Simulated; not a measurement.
This script for a rigid scan of one bond length of CH₅BO₂, SMILES COBO with the program's Python interface holds a mistake.

Script `run_scan.py`:
```python
# -*- coding: utf-8 -*-
'''Potential curve of CH5BO2 along one bond.'''

from dataclasses import dataclass

import dft as az
import numpy as np


@dataclass
class Settings:
    basis: str = 'def2-SVP'
    functional: str = 'cam_b3lyp'


settings = Settings()

GEOMETRY = '''
C     0.22760    0.71040   -0.94180
O    -0.92210   -0.02300   -0.53600
B    -0.49240   -0.95680    0.48870
O    -0.46560   -0.57660    1.90940
H     0.98180    0.11820   -1.42420
H     0.58680    1.38980   -0.12210
H    -0.14120    1.45860   -1.73640
H    -0.02700   -2.01270    0.19030
H     0.34060   -0.15420    2.15500
'''

molecule = az.Crystal.molecule()
for line in GEOMETRY.strip().splitlines():
    symbol, *xyz = line.split()
    molecule = molecule.atom(symbol, [float(v) for v in xyz])

symbols = [site.symbol for site in molecule.cartesian_sites]
start = np.array([site.position_ang for site in molecule.cartesian_sites])
axis = (start[7] - start[2]) / np.linalg.norm(start[7] - start[2])
moving = [7]
lengths, energies = [1.049, 1.097, 1.144, 1.192, 1.24, 1.287, 1.335, 1.406], []
for length in lengths:
    xyz = start.copy()
    xyz[moving] += (length - np.linalg.norm(start[7] - start[2])) * axis
    point = az.Crystal.molecule()
    for symbol, place in zip(symbols, xyz):
        point = point.atom(symbol, place.tolist())
    calculation = point
    calculation = calculation.basis(gaussian=settings.basis)
    calculation = calculation.functional(settings.functional)
    rep = calculation.run(threads=1).report
    energies.append(rep['free_energy_ev'])
    print(f'r = {length:6.3f} A  E = {energies[-1]:.5f} eV  <S^2> = {abs(rep["mean_field"]["state"]["spin_squared"]):.3f}')

# quartic fit about the minimum
fit = np.polynomial.Polynomial.fit(lengths, np.array(energies) - min(energies), 4).convert()
roots = [r.real for r in fit.deriv().roots() if abs(r.imag) < 1e-9 and fit.deriv(2)(r.real) > 0]
r_e = min(roots, key=lambda r: abs(r - lengths[int(np.argmin(energies))]))
print(f'minimum of the fit at {r_e:.4f} A, force constant {fit.deriv(2)(r_e):.2f} eV/A^2')
```

Output of `python run_scan.py`:
```text
Traceback (most recent call last):
  File "run_scan.py", line 47, in <module>
    calculation = calculation.basis(gaussian=settings.basis)
                  ^^^^^^^^^^^^^^^^^
AttributeError: 'Crystal' object has no attribute 'basis'
```

What is wrong, and how is it mended?

The fault: settings are called on the crystal, without .calculation(). The change:

```diff
--- before
+++ after
@@ -45,3 +45,3 @@
         point = point.atom(symbol, place.tolist())
-    calculation = point
+    calculation = point.calculation()
     calculation = calculation.basis(gaussian=settings.basis)
```

After the fix:

```console
$ python run_scan.py
r =  1.049 A  E = -5882.42280 eV  <S^2> = 0.000
r =  1.097 A  E = -5882.64011 eV  <S^2> = 0.000
r =  1.144 A  E = -5882.76267 eV  <S^2> = 0.000
r =  1.192 A  E = -5882.81409 eV  <S^2> = 0.000
r =  1.240 A  E = -5882.80605 eV  <S^2> = 0.000
r =  1.287 A  E = -5882.75246 eV  <S^2> = 0.000
r =  1.335 A  E = -5882.66100 eV  <S^2> = 0.000
r =  1.406 A  E = -5882.47470 eV  <S^2> = 0.000
minimum of the fit at 1.2081 A, force constant 23.83 eV/A^2
```

Caveats:
- Total energies depend on the basis set; only differences at equal settings carry meaning.
- The rest of the molecule is held rigid at a force-field or estimated start geometry, and the basis set is modest; single-reference methods fail as a bond breaks.
- The orbitals are restricted, so S² is zero by construction.
- Hardware and time: 16 s on 1 thread of Arm Neoverse V1, on a shared host, peak memory 0.22 GiB.

(A comment or docstring line of the script was reworded after the run, the code is as it ran; lines on the test bed's own set-up are left out of the output.)
